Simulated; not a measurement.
**AcAs (WC type): from the first guess to the electronic structure**

Task: find the zero-pressure cell of AcAs (WC type) and describe its electrons. The cell was built by placing the elements on the sites of a structure type; the runs don't test whether it is the stable form.

Program: an electronic-structure code. Level of theory: DFT PBE, scalar-relativistic, plane waves, PAW. These are calculated values, not measurements.

3 further runs of the same task are left out: 2 that didn't finish, 1 set aside as unsound or not needed.

### Step 1. Starting point

Symmetry: P-6m2, No. 187, hexagonal system. Conventional cell: a = 4.524 Å, b = 4.524 Å, c = 4.416 Å, α = 90.00°, β = 90.00°, γ = 120.00°. Around Ac (site symmetry -6m2) lie 6 As at 3.42 Å. As (site symmetry -6m2) is surrounded by 6 Ac at 3.42 Å.

Coordinates:

```xyz
2
Lattice="4.5244 0.0000 0.0000 -2.2622 3.9182 0.0000 0.0000 0.0000 4.4155" Properties=species:S:1:pos:R:3 pbc="T T T"
Ac    0.0000    0.0000    0.0000
As    2.2622    1.3061    2.2078
```

### Step 2. At the starting volume (PBE, 6×6×4 mesh)

The input, input.yaml:

```yaml
crystal:
  lattice:
    - [4.5243575409, 0.0, 0.0]
    - [-2.2621787705, 3.9182085663, 0.0]
    - [0.0, 0.0, 4.4155488047]
  atoms:
    - { symbol: Ac, position: [0.0, 0.0, 0.0] }
    - { symbol: As, position: [0.6666666667, 0.3333333333, 0.5] }
basis:
  ecutwfc: 600
  ecutrho_ratio: 5
kpoints:
  mp_grid: { grid: [6, 6, 4] }
hamiltonian:
  xc: pbe
scf:
  occupations: { method: gaussian, width: 0.05 }
output:
  forces: true
  stress: true
  eigenvalues: true
```

The run is started by

```
> dft run input.yaml --threads 2 --pin off --max-ram 3072MiB --backend cpu --events-out ev --progress --plain --runs-dir out
```

Output (excerpt; [...] marks lines left out):

```text
Warning: RAYON_NUM_THREADS=2 ignored (pool sized by the plan → 2); use --threads N
[...]
Pseudopotentials: kind: paw
Pseudopotential: Ac, paw, valence charge 21, recommended cutoff 590 eV (normal), Ac.paw
Pseudopotential: As, paw, valence charge 15, recommended cutoff 420 eV (normal), As.paw
Functional definition: PBE
[...]
Crystal: 2 atoms, lattice volume = 78.276 Å³
Basis set: ecut = 600 eV, 2591 PW (Γ), exchange–correlation on 90×90×80 points (8 copies of the dense FFT grid, shifted against one another)
Bands: 22, of which v1, the nominal top of the filled ones, is band 18 counted from 1 (17 counted from 0)
Symmetry: 12 space group operations
Space group: P-6m2 (ITA 187), of the structure as read, at distance tolerance 4.3e-5 Å
[...]
SCF iter   9: F=-20892.824912 eV  HF=-20892.824912 eV  |F-HF|=3.08e-9  |Δ(HF+E_count)|=   1.62e-7  Δρ=3.20e-6  dr2=1.09e-8  ethr=2.78e-10  ⟨swp⟩=10.7  Hψ=2930  notcnv=0
[...]
SCF converged after 9 iterations
Free energy (F): -20892.824912 eV
[...]
E sigma→0 (E₀):  -20892.824816 eV
Entropy (-TS):   -0.000193 eV (-0.097 meV/atom)
Fermi energy:    9.068359 eV
[...]
--- Forces (eV/Å), atoms counted from 1 ---
  atom   1  Ac    -0.00000000    -0.00000000     0.00000000
  atom   2  As     0.00000000     0.00000000    -0.00000000
[...]
--- Stress (GPa, compression-positive) ---
       -4.032210       0.000000       0.000000
        0.000000      -4.032210       0.000000
        0.000000       0.000000     -11.576618
  P = ⅓ Tr σ = -6.5470 GPa (-65.470 kbar)
--- Band table (eV; the first three rows and the last of 21) ---
[... band rows left out ...]
[...]
```

Wall time 2.9 s (2 threads of Intel Xeon Platinum 8488C (Sapphire Rapids), shared host); peak memory 0.54 GiB.

Read off: volume 39.138 Å³/atom, pressure -6.55 GPa, mesh gap 0.11 eV.

### Step 3. Shape and atoms relaxed at this volume (PBE, 6×6×4 mesh)

input.yaml, as its differences from that of step 2:

```diff
@@ -3,3 +3,3 @@
     - [4.5243575409, 0.0, 0.0]
-    - [-2.2621787705, 3.9182085663, 0.0]
+    - [-2.2621787705, 3.9182085662, 0.0]
     - [0.0, 0.0, 4.4155488047]
@@ -21 +21,5 @@
   eigenvalues: true
+relax:
+  f_tol: 0.04
+  max_steps: 40
+  cell: { stress_tol: 0.4, fix: [volume] }
```

The run is started by

```
> dft run input.yaml --threads 2 --pin off --max-ram 3072MiB --backend cpu --events-out ev --progress --plain --runs-dir out
```

Output:

```text
Warning: RAYON_NUM_THREADS=2 ignored (pool sized by the plan → 2); use --threads N
Engine: dft, x86_64-unknown-linux-gnu
[... 4 set-up lines as earlier in the session ...]
  parameter kappa = 0.804
  parameter beta = 0.06672455060314922
  exchange = pbe_x(kappa = kappa, mu = beta*pi^2/3)
  correlation = pbe_c(beta = beta)
Crystal: 2 atoms, lattice volume = 78.276 Å³
Basis set: ecut = 600 eV, 2591 PW (Γ), exchange–correlation on 90×90×80 points (8 copies of the dense FFT grid, shifted against one another)
Bands: 22, of which v1, the nominal top of the filled ones, is band 18 counted from 1 (17 counted from 0)
[... 2 set-up lines as earlier in the session ...]
k-points: 21 of 144 (time reversal used)
Non-local potential: Ac, projectors of the file, l = 0: 3, l = 1: 3, l = 2: 3, l = 3: 3
Non-local potential: As, projectors of the file, l = 0: 2, l = 1: 2, l = 2: 3, l = 3: 1
PAW form: soft (Blöchl's): semilocal exchange-correlation on the pseudo side does not see the compensation charge
PAW one-centre angular grid: Ac, 590 points (default); XC on 64 Gauss nodes
PAW one-centre angular grid: As, 590 points (default); XC on 64 Gauss nodes
Initial density: superposition of atomic densities (chi_scale 0.1, normalization cell, long waves kept (reshape's long-wave potential 0.00 eV rms))
Initial wavefunctions: pseudopotential atomic-orbital guess
Functional: x = pbe(κ = 0.804, μ = 0.2195149727645171), c = pbe(β = 0.06672455060314922)
SCF iter   1: F=—  HF=-20893.598757 eV  |F-HF|=—  |Δ(HF+E_count)|=         —  Δρ=4.16e-2  dr2=2.38e0  ethr=3.10e-3  ⟨swp⟩=11.8  Hψ=3061  notcnv=0
preconditioner: auto → Resta (q_TF=auto, 2.397 Å⁻¹)  ε∞=6.2  [insulator: Δε(μ)=0.106 eV  Ē_g=5.212 eV  σ=0.050 eV  W_gap=0.63  n_scr=20 (ndim 8)  ℏωp=11.9 eV  f_vac=0.000  D(μ)=1.32/eV (n_scr^D=8)  ε∞_Penn≈6.2]
SCF iter   2: F=—  HF=-20892.968703 eV  |F-HF|=—  |Δ(HF+E_count)|=   6.30e-1  Δρ=1.99e-2  dr2=4.00e-1  ethr=3.10e-3  ⟨swp⟩=3.5  Hψ=1104  notcnv=0
SCF iter   3: F=—  HF=-20892.839806 eV  |F-HF|=—  |Δ(HF+E_count)|=   1.29e-1  Δρ=9.21e-3  dr2=8.70e-2  ethr=1.11e-3  ⟨swp⟩=3.6  Hψ=945  notcnv=0
SCF iter   4: F=—  HF=-20892.823578 eV  |F-HF|=—  |Δ(HF+E_count)|=   1.62e-2  Δρ=2.45e-3  dr2=1.23e-2  ethr=2.42e-4  ⟨swp⟩=3.6  Hψ=882  notcnv=0
SCF iter   5: F=—  HF=-20892.823895 eV  |F-HF|=—  |Δ(HF+E_count)|=   3.17e-4  Δρ=1.10e-3  dr2=1.65e-3  ethr=3.43e-5  ⟨swp⟩=2.0  Hψ=754  notcnv=0
SCF iter   6: F=—  HF=-20892.824876 eV  |F-HF|=—  |Δ(HF+E_count)|=   9.80e-4  Δρ=2.47e-4  dr2=7.46e-5  ethr=4.58e-6  ⟨swp⟩=2.0  Hψ=645  notcnv=0
SCF iter   7: F=—  HF=-20892.824906 eV  |F-HF|=—  |Δ(HF+E_count)|=   3.08e-5  Δρ=8.63e-5  dr2=9.81e-6  ethr=2.07e-7  ⟨swp⟩=2.0  Hψ=713  notcnv=0
SCF iter   8: F=—  HF=-20892.824912 eV  |F-HF|=—  |Δ(HF+E_count)|=   5.64e-6  Δρ=1.54e-5  dr2=2.34e-7  ethr=2.72e-8  ⟨swp⟩=2.0  Hψ=596  notcnv=0
SCF iter   9: F=-20892.824912 eV  HF=-20892.824912 eV  |F-HF|=3.07e-9  |Δ(HF+E_count)|=   1.62e-7  Δρ=3.21e-6  dr2=1.09e-8  ethr=2.78e-10  ⟨swp⟩=10.7  Hψ=2922  notcnv=0
SCF 1 converged in 9 iterations: F = -20892.824912 eV  dr2 = 1.09e-8
relax step   1: F+E_penalty+E_count = -20892.82491230 eV  Δ(F+E_penalty+E_count) = +0.000e0 eV  max|allowed force component| = 2.139e-17 eV/Å  Δτ_max = 0.0000 Å  P = -6.547 GPa  Ω = 78.276 Å³  fix = [volume]  reactions: volume -6.547 GPa  (9 SCF iters, dr2 threshold 1.00e-7 eV, accepted)
[... 12 lines left out ...]
relax step   2: F+E_penalty+E_count = -20892.91787043 eV  Δ(F+E_penalty+E_count) = -9.296e-2 eV  max|allowed force component| = 1.272e-17 eV/Å  Δτ_max = 0.0000 Å  P = -6.090 GPa  Ω = 78.276 Å³  energy of the carried Pulay correction = +7.620e-7 eV  fix = [volume]  reactions: volume -6.090 GPa  (6 SCF iters, dr2 threshold 2.00e-7 eV, accepted)
[... 8 lines left out ...]
relax step   3: F+E_penalty+E_count = -20892.91788408 eV  Δ(F+E_penalty+E_count) = -1.364e-5 eV  max|allowed force component| = 2.429e-17 eV/Å  Δτ_max = 0.0000 Å  P = -6.090 GPa  Ω = 78.276 Å³  fix = [volume]  reactions: volume -6.090 GPa  stress off target by 8.77e-2 GPa on what of the cell is left free  SCF on the basis re-selected at this cell (its energy is not comparable with the rows above)  (4 SCF iters)
basis re-selected at this cell: Δ(F+E_penalty+E_count) = -1.364e-5 eV, ΔP = +0.000 GPa vs the last step (what re-selecting the basis moved, of the pressure what is left beyond the Pulay correction that the steps carried, after the strain that the cell walked since its last selection, with what the two solves' SCF thresholds leave and, on support functions, any second-order correction that the steps lacked; it is no measure of the basis error at this ecutwfc). This SCF's stress stands 8.77e-2 GPa from its target on what of the cell is left free (relax.cell.stress_tol is 4.00e-1 GPa) and its largest allowed force component is 2.43e-17 eV/Å (relax.f_tol is 4.00e-2 eV/Å): within both
SCF converged after 4 iterations
Free energy (F): -20892.917884 eV
Harris-Foulkes:  -20892.917884 eV  (|F-HF|=1.35e-7)
Internal energy: -20892.917869 eV  (E = F + TS)
E sigma→0 (E₀):  -20892.917877 eV
Entropy (-TS):   -0.000015 eV (-0.008 meV/atom)
Fermi energy:    9.363174 eV
--- Per-component energies (eV) ---
  E_band       = -948.642953
  E_kinetic    = 494.664584
  E_local      = -5546.177282  (includes V_loc(G=0)·N_el)
  E_nonlocal   = -40.416518
  E_hartree    = 2324.068589
  E_xc         = -695.343983
  E_vxc        = -299.306006  (∫ρ·V_xc dr)
  E_paw        = -13486.396509  (= ΣΔE_a)
  E_vpaw       = -205.545831  (= ΣTr[D̂ρ^β])
  E_aug_tail   = 0.000664  (compensation charges beyond the density's cutoff)
  E_ewald      = -3943.317414
  E_smearing   = -0.000015  (= −TS)
  E_closure    = 0.000000  (closes the sum)
  Σ components = -20892.917884   (vs F -20892.917884, Δ=0.00e0)
--- Forces (eV/Å), atoms counted from 1 ---
  atom   1  Ac    -0.00000000    -0.00000000     0.00000000
  atom   2  As     0.00000000     0.00000000     0.00000000
  max |Σ_I F_I| component: 4.39e-17 eV/Å
--- Stress (GPa, compression-positive) ---
       -6.045995      -0.000000       0.000000
       -0.000000      -6.045995       0.000000
        0.000000       0.000000      -6.177566
  P = ⅓ Tr σ = -6.0899 GPa (-60.899 kbar)
--- Band table (eV; the first three rows and the last of 21) ---
  k-point 0: bands = ["-65.7419", "-65.7419", "-65.7207", "-65.7127", "-65.7127", "-26.4332", "-24.9025", "-24.9025", "-24.9007", "-24.9007", "-24.8984", "-6.0053", "-6.0053", "-5.8444", "-0.4418", "8.3002", "8.3002", "9.2727", "9.4542", "10.0368", "12.6569", "12.6569"]
  k-point 1: bands = ["-65.7419", "-65.7419", "-65.7206", "-65.7127", "-65.7127", "-26.4256", "-24.9026", "-24.9026", "-24.9007", "-24.9007", "-24.8981", "-6.1235", "-5.9807", "-5.9807", "-0.0055", "7.0639", "8.4634", "8.4634", "10.9516", "11.3087", "11.3087", "11.3156"]
  k-point 2: bands = ["-65.7419", "-65.7419", "-65.7206", "-65.7127", "-65.7127", "-26.4179", "-24.9027", "-24.9027", "-24.9007", "-24.9007", "-24.8978", "-6.3741", "-5.9558", "-5.9558", "0.4668", "5.8905", "8.5904", "8.5904", "11.0287", "11.0287", "12.0014", "12.0014"]
  k-point 20: bands = ["-65.7419", "-65.7419", "-65.7206", "-65.7127", "-65.7127", "-26.4101", "-24.9028", "-24.9018", "-24.9006", "-24.9006", "-24.8977", "-6.2366", "-6.1490", "-6.1188", "0.1307", "6.8386", "7.3764", "8.8423", "10.9303", "11.9402", "12.6036", "13.3283"]
--- Relaxed structure (2 steps of the walk, 2 accepted, 1 SCFs on fresh bases) ---
  F+E_penalty+E_count = -20892.91788408 eV   max|allowed force component| = 2.429e-17 eV/Å   (the final SCF, on the basis selected at the relaxed cell)
  cell:  # Å, volume = 78.2761 Å³
    - [4.637370515572395, 2.958851901367456e-11, 0.0]
    - [-2.318685257811822, 4.016080673231841, 0.0]
    - [0.0, 0.0, 4.202956862523891]
  atoms:
    - { symbol: Ac, position: [-3.700743415524894e-17, -1.6384442965792682e-34, 0.0] }
    - { symbol: As, position: [0.6666666666666666, 0.3333333333333333, 0.5] }
```

Wall time 8.6 s (2 threads of Intel Xeon Platinum 8488C (Sapphire Rapids), shared host); peak memory 0.57 GiB.

The steps of the relaxation:

```tsv
step	energy from step 1 (meV/atom)	largest force component (eV/Å)	pressure (GPa)	volume (Å³/atom)
1	0.0	0.000	-6.55	39.138
2	-46.5	0.000	-6.09	39.138
3	-46.5	0.000	-6.09	39.138
```

Step 1 is the start. Step 3 repeats the geometry before it on a plane-wave basis chosen anew for the final cell, which leaves the energy as it was. The run keeps the 12 symmetry operations that it found, so it can't reach a distortion that breaks them.

Read off: volume 39.138 Å³/atom, pressure -6.09 GPa, gap on the mesh 0.18 eV.

### Step 4. Next volume: 37.549 Å³/atom, shape and atoms relaxed (PBE, 6×6×4 mesh)

input.yaml, as its differences from that of step 3:

```diff
@@ -2,5 +2,5 @@
   lattice:
-    - [4.5243575409, 0.0, 0.0]
-    - [-2.2621787705, 3.9182085662, 0.0]
-    - [0.0, 0.0, 4.4155488047]
+    - [4.5737439722, 0.0, 0.0]
+    - [-2.2868719861, 3.9609784703, 0.0]
+    - [0.0, 0.0, 4.1452906449]
   atoms:
```

The run is started by

```
> dft run input.yaml --threads 2 --pin off --max-ram 3072MiB --backend cpu --events-out ev --progress --plain --runs-dir out
```

Output:

```text
Warning: RAYON_NUM_THREADS=2 ignored (pool sized by the plan → 2); use --threads N
[... 9 set-up lines as earlier in the session ...]
Crystal: 2 atoms, lattice volume = 75.098 Å³
Basis set: ecut = 600 eV, 2495 PW (Γ), exchange–correlation on 90×90×80 points (8 copies of the dense FFT grid, shifted against one another)
Bands: 22, of which v1, the nominal top of the filled ones, is band 18 counted from 1 (17 counted from 0)
[... 1 set-up line as earlier in the session ...]
Space group: P-6m2 (ITA 187), of the structure as read, at distance tolerance 4.2e-5 Å
k-points: 21 of 144 (time reversal used)
[... 8 set-up lines as earlier in the session ...]
SCF iter   1: F=—  HF=-20893.804654 eV  |F-HF|=—  |Δ(HF+E_count)|=         —  Δρ=4.25e-2  dr2=2.32e0  ethr=3.10e-3  ⟨swp⟩=11.2  Hψ=3013  notcnv=0
preconditioner: auto → Resta (q_TF=auto, 2.414 Å⁻¹)  ε∞=6.0  [insulator: Δε(μ)=0.144 eV  Ē_g=5.400 eV  σ=0.050 eV  W_gap=0.55  n_scr=20 (ndim 8)  ℏωp=12.1 eV  f_vac=0.000  D(μ)=1.40/eV (n_scr^D=8)  ε∞_Penn≈6.0]
SCF iter   2: F=—  HF=-20893.175445 eV  |F-HF|=—  |Δ(HF+E_count)|=   6.29e-1  Δρ=2.07e-2  dr2=4.22e-1  ethr=3.10e-3  ⟨swp⟩=4.2  Hψ=1149  notcnv=0
SCF iter   3: F=—  HF=-20893.040630 eV  |F-HF|=—  |Δ(HF+E_count)|=   1.35e-1  Δρ=9.23e-3  dr2=8.71e-2  ethr=1.17e-3  ⟨swp⟩=3.7  Hψ=958  notcnv=0
SCF iter   4: F=—  HF=-20893.024781 eV  |F-HF|=—  |Δ(HF+E_count)|=   1.58e-2  Δρ=2.53e-3  dr2=1.26e-2  ethr=2.42e-4  ⟨swp⟩=3.5  Hψ=884  notcnv=0
SCF iter   5: F=—  HF=-20893.025533 eV  |F-HF|=—  |Δ(HF+E_count)|=   7.52e-4  Δρ=1.14e-3  dr2=1.73e-3  ethr=3.49e-5  ⟨swp⟩=2.0  Hψ=760  notcnv=0
SCF iter   6: F=—  HF=-20893.026705 eV  |F-HF|=—  |Δ(HF+E_count)|=   1.17e-3  Δρ=2.49e-4  dr2=7.56e-5  ethr=4.81e-6  ⟨swp⟩=2.0  Hψ=639  notcnv=0
SCF iter   7: F=—  HF=-20893.026766 eV  |F-HF|=—  |Δ(HF+E_count)|=   6.11e-5  Δρ=8.21e-5  dr2=8.47e-6  ethr=2.10e-7  ⟨swp⟩=2.5  Hψ=667  notcnv=0
SCF iter   8: F=—  HF=-20893.026772 eV  |F-HF|=—  |Δ(HF+E_count)|=   5.43e-6  Δρ=1.47e-5  dr2=2.44e-7  ethr=2.35e-8  ⟨swp⟩=2.0  Hψ=593  notcnv=0
SCF iter   9: F=-20893.026772 eV  HF=-20893.026772 eV  |F-HF|=2.87e-9  |Δ(HF+E_count)|=   1.35e-7  Δρ=2.87e-6  dr2=8.19e-9  ethr=2.78e-10  ⟨swp⟩=10.1  Hψ=2899  notcnv=0
SCF 1 converged in 9 iterations: F = -20893.026772 eV  dr2 = 8.19e-9
relax step   1: F+E_penalty+E_count = -20893.02677179 eV  Δ(F+E_penalty+E_count) = +0.000e0 eV  max|allowed force component| = 7.864e-17 eV/Å  Δτ_max = 0.0000 Å  P = -4.837 GPa  Ω = 75.098 Å³  fix = [volume]  reactions: volume -4.837 GPa  (9 SCF iters, dr2 threshold 1.00e-7 eV, accepted)
Initial density: handed on by an earlier stage of this run
Initial wavefunctions: pseudopotential atomic-orbital guess (no wavefunctions were taken with the density)
iter 1 solved again at ethr=1.86e-8 eV; its pass at ethr=3.10e-3 eV (dr2=6.69e-6 eV) is discarded
SCF iter   1: F=—  HF=-20893.026773 eV  |F-HF|=—  |Δ(HF+E_count)|=         —  Δρ=2.93e-6  dr2=8.28e-9  ethr=1.86e-8  ⟨swp⟩=5.0  Hψ=4564  notcnv=0
preconditioner: auto → Resta (q_TF=auto, 2.414 Å⁻¹)  ε∞=3.1  [insulator: Δε(μ)=0.223 eV  Ē_g=11.137 eV  σ=0.050 eV  W_gap=1.00  n_scr=20 (ndim 8)  ℏωp=16.0 eV  f_vac=0.053  D(μ)=0.01/eV (n_scr^D=0)  ε∞_Penn≈3.1]
SCF iter   2: F=—  HF=-20893.026772 eV  |F-HF|=—  |Δ(HF+E_count)|=   1.69e-6  Δρ=1.84e-6  dr2=3.65e-9  ethr=2.30e-11  ⟨swp⟩=2.4  Hψ=873  notcnv=0
SCF iter   3: F=-20893.026772 eV  HF=-20893.026772 eV  |F-HF|=4.47e-10  |Δ(HF+E_count)|=   2.49e-9  Δρ=8.37e-7  dr2=7.24e-10  ethr=3.56e-12  ⟨swp⟩=6.6  Hψ=2468  notcnv=0
SCF 2 converged in 3 iterations: F = -20893.026772 eV  dr2 = 7.24e-10
relax step   2: F+E_penalty+E_count = -20893.02677180 eV  Δ(F+E_penalty+E_count) = -2.612e-9 eV  max|allowed force component| = 5.898e-17 eV/Å  Δτ_max = 0.0000 Å  P = -4.837 GPa  Ω = 75.098 Å³  fix = [volume]  reactions: volume -4.837 GPa  stress off target by 2.07e-1 GPa on what of the cell is left free  SCF on the basis re-selected at this cell (its energy is not comparable with the rows above)  (3 SCF iters)
basis re-selected at this cell: Δ(F+E_penalty+E_count) = -2.612e-9 eV, ΔP = +0.000 GPa vs the last step (what re-selecting the basis moved, of the pressure what is left beyond the Pulay correction that the steps carried, after the strain that the cell walked since its last selection, with what the two solves' SCF thresholds leave and, on support functions, any second-order correction that the steps lacked; it is no measure of the basis error at this ecutwfc). This SCF's stress stands 2.07e-1 GPa from its target on what of the cell is left free (relax.cell.stress_tol is 4.00e-1 GPa) and its largest allowed force component is 5.90e-17 eV/Å (relax.f_tol is 4.00e-2 eV/Å): within both
SCF converged after 3 iterations
Free energy (F): -20893.026772 eV
Harris-Foulkes:  -20893.026772 eV  (|F-HF|=4.47e-10)
Internal energy: -20893.026765 eV  (E = F + TS)
E sigma→0 (E₀):  -20893.026768 eV
Entropy (-TS):   -0.000007 eV (-0.003 meV/atom)
Fermi energy:    9.847366 eV
--- Per-component energies (eV) ---
  E_band       = -928.120504
  E_kinetic    = 495.983686
  E_local      = -5458.243773  (includes V_loc(G=0)·N_el)
  E_nonlocal   = -40.259449
  E_hartree    = 2290.034527
  E_xc         = -695.952864
  E_vxc        = -300.129289  (∫ρ·V_xc dr)
  E_paw        = -13486.415595  (= ΣΔE_a)
  E_vpaw       = -205.541018  (= ΣTr[D̂ρ^β])
  E_aug_tail   = 0.000632  (compensation charges beyond the density's cutoff)
  E_ewald      = -3998.173930
  E_smearing   = -0.000007  (= −TS)
  E_closure    = 0.000000  (closes the sum)
  Σ components = -20893.026772   (vs F -20893.026772, Δ=0.00e0)
--- Forces (eV/Å), atoms counted from 1 ---
  atom   1  Ac     0.00000000    -0.00000000    -0.00000000
  atom   2  As     0.00000000     0.00000000     0.00000000
  max |Σ_I F_I| component: 1.04e-16 eV/Å
--- Stress (GPa, compression-positive) ---
       -4.940977       0.000000      -0.000000
        0.000000      -4.940977      -0.000000
       -0.000000      -0.000000      -4.629767
  P = ⅓ Tr σ = -4.8372 GPa (-48.372 kbar)
--- Band table (eV; the first three rows and the last of 21) ---
  k-point 0: bands = ["-65.0760", "-65.0760", "-65.0547", "-65.0465", "-65.0465", "-25.7903", "-24.3797", "-24.3797", "-24.3777", "-24.3777", "-24.3752", "-5.3740", "-5.3740", "-5.2071", "-0.0387", "8.7559", "8.7559", "9.7404", "9.9885", "10.6581", "13.2463", "13.2463"]
  k-point 1: bands = ["-65.0760", "-65.0760", "-65.0547", "-65.0465", "-65.0465", "-25.7810", "-24.3798", "-24.3798", "-24.3777", "-24.3777", "-24.3748", "-5.5366", "-5.3450", "-5.3450", "0.4569", "7.5285", "8.9243", "8.9243", "11.4980", "11.8543", "11.8543", "11.8809"]
  k-point 2: bands = ["-65.0760", "-65.0760", "-65.0546", "-65.0465", "-65.0465", "-25.7716", "-24.3800", "-24.3800", "-24.3776", "-24.3776", "-24.3744", "-5.8269", "-5.3157", "-5.3157", "0.9922", "6.2889", "9.0526", "9.0526", "11.5666", "11.5666", "12.5481", "12.5481"]
  k-point 20: bands = ["-65.0760", "-65.0760", "-65.0546", "-65.0465", "-65.0465", "-25.7620", "-24.3801", "-24.3787", "-24.3776", "-24.3775", "-24.3742", "-5.6577", "-5.5441", "-5.5062", "0.5743", "7.2138", "7.8409", "9.3950", "11.4854", "12.5442", "13.2702", "13.8941"]
--- Relaxed structure (1 steps of the walk, 1 accepted, 1 SCFs on fresh bases) ---
  F+E_penalty+E_count = -20893.02677180 eV   max|allowed force component| = 5.898e-17 eV/Å   (the final SCF, on the basis selected at the relaxed cell)
  cell:  # Å, volume = 75.0982 Å³
    - [4.573743972182017, 0.0, 0.0]
    - [-2.2868719860910085, 3.9609784703155735, 0.0]
    - [0.0, 0.0, 4.1452906449]
  atoms:
    - { symbol: Ac, position: [-3.700743415524894e-17, 0.0, 0.0] }
    - { symbol: As, position: [0.6666666666666666, 0.3333333333333333, 0.5] }
```

It took 5.7 s on 2 threads of Intel Xeon Platinum 8488C (Sapphire Rapids), shared host; peak memory 0.56 GiB.

Relaxation path:

```tsv
step	energy from step 1 (meV/atom)	largest force component (eV/Å)	pressure (GPa)	volume (Å³/atom)
1	0.0	0.000	-4.84	37.549
2	0.0	0.000	-4.84	37.549
```

Step 1 is the start. Step 2 repeats the geometry before it on a plane-wave basis chosen anew for the final cell, which leaves the energy as it was. The run keeps the 12 symmetry operations that it found, so it can't reach a distortion that breaks them.

In short: volume 37.549 Å³/atom, pressure -4.84 GPa, gap on the mesh 0.22 eV.

(Part 1 of 3 ends here.)
